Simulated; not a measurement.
# Li3Mg: single points about a listed cell

How do energy, forces, pressure and gap of Li3Mg change under further strains and shifts? Each case is one self-consistent run.

Computed with an electronic-structure code (DFT PBEsol, scalar-relativistic, plane waves, PAW, unless a step's input says otherwise).

## (1) The starting structure

Symmetry: Fm-3m, No. 225, cubic system. Conventional cell: a = 6.858 Å, b = 6.858 Å, c = 6.858 Å, α = 90.00°, β = 90.00°, γ = 90.00°. Li (site symmetry -43m) is surrounded by 4 Mg at 2.97 Å and 4 Li at 2.97 Å. Around Li (site symmetry m-3m) lie 8 Li at 2.97 Å. Mg (site symmetry m-3m) has 8 Li at 2.97 Å as nearest neighbours.

Structure file:

```xyz
4
Lattice="0.0000 3.4289 3.4289 3.4289 0.0000 3.4289 3.4289 3.4289 0.0000" Properties=species:S:1:pos:R:3 pbc="T T T"
Li    1.7144    1.7144    1.7144
Li    3.4289    3.4289    3.4289
Li    5.1433    5.1433    5.1433
Mg    0.0000    3.4289    3.4289
```

The structure comes from the Materials Project (structure only).

## (2) A distortion of lower symmetry

Against the listed cell: strain xx, yy, zz, yz, xz, xy = -6.7, -2.3, -2.3, +4.0, -1.2, +1.2 %; atoms moved by 0.06 Å root mean square, at most 0.08 Å.

The input, input.yaml:

```yaml
crystal:
  lattice:
    - [0.0, 3.4860714207, 3.4860714207]
    - [3.1577220883, 0.1784730864, 3.3075983343]
    - [3.2403580419, 3.3902342879, 0.0958371328]
  atoms:
    - { symbol: Li, position: [0.2492053655, 0.2486219409, 0.2617676151] }
    - { symbol: Li, position: [0.5086497276, 0.5, 0.5] }
    - { symbol: Li, position: [0.7595949215, 0.7513780591, 0.7382323849] }
    - { symbol: Mg, position: [-0.0174500146, 0.0, 0.0] }
basis:
  ecutwfc: 420
kpoints:
  mp_grid: { grid: [10, 10, 10] }
hamiltonian:
  xc: pbesol
scf:
  occupations: { method: gaussian, width: 0.1 }
output:
  forces: true
  stress: true
  eigenvalues: true
```

Launch:

```bash
$ dft run input.yaml --threads 1 --pin off --max-ram 1331MiB --backend cpu --events-out ev --progress --plain --runs-dir out
```

## (3) A distortion that keeps the symmetry

The input, input.yaml:

```yaml
crystal:
  lattice:
    - [0.0, 3.4295978043, 3.4295978043]
    - [3.4295978043, 0.0, 3.4295978043]
    - [3.4295978043, 3.4295978043, 0.0]
  atoms:
    - { symbol: Li, position: [0.25, 0.25, 0.25] }
    - { symbol: Li, position: [0.5, 0.5, 0.5] }
    - { symbol: Li, position: [0.75, 0.75, 0.75] }
    - { symbol: Mg, position: [0.0, 0.0, 0.0] }
basis:
  ecutwfc: 420
kpoints:
  mp_grid: { grid: [10, 10, 10] }
hamiltonian:
  xc: pbesol
scf:
  occupations: { method: gaussian, width: 0.1 }
output:
  forces: true
  stress: true
  eigenvalues: true
```

## (4) A distortion of lower symmetry

The input, input.yaml:

```yaml
crystal:
  lattice:
    - [0.0, 3.4704357382, 3.4704357382]
    - [3.1618367416, 0.0, 3.4704357382]
    - [3.1618367416, 3.4704357382, 0.0]
  atoms:
    - { symbol: Li, position: [0.2852358695, 0.2147641305, 0.2147641305] }
    - { symbol: Li, position: [0.4779857866, 0.5220142134, 0.5220142134] }
    - { symbol: Li, position: [0.7852358695, 0.7147641305, 0.7147641305] }
    - { symbol: Mg, position: [-0.0484575256, 0.0484575256, 0.0484575256] }
basis:
  ecutwfc: 420
kpoints:
  mp_grid: { grid: [10, 10, 10] }
hamiltonian:
  xc: pbesol
scf:
  occupations: { method: gaussian, width: 0.1 }
output:
  forces: true
  stress: true
  eigenvalues: true
```

Before running it: what results should come out? Wanted: for each run, case; energy; pressure; largest force.

The runs gave:

| step | case | energy (meV/atom) | pressure (GPa) | largest force (eV/Å) | gap on the mesh (eV) |
| --- | --- | --- | --- | --- | --- |
| 2 | a distortion of lower symmetry | +0.0 | 2.8 | 0.25 | 0.00 |
| 3 | a distortion that keeps the symmetry | -31.9 | -0.1 | 0.00 | 0.00 |
| 4 | a distortion of lower symmetry | +60.6 | 2.0 | 1.04 | 0.00 |

Energies are counted from step 2, with the smearing taken to zero. A gap of 0.00 means none on the mesh at this level.

**Reading.** Among the distorted cells of the listed formula and level the largest force, 1.04 eV/Å, acts on Mg4 in step 4. The distorted cells of the listed formula and level show no gap on the mesh.

Run times: 3 timed runs behind this (PBEsol single point; inputs of 4 atoms) took 2.3 to 16 s of wall time each, on one thread (processor not recorded). The program was a development build.
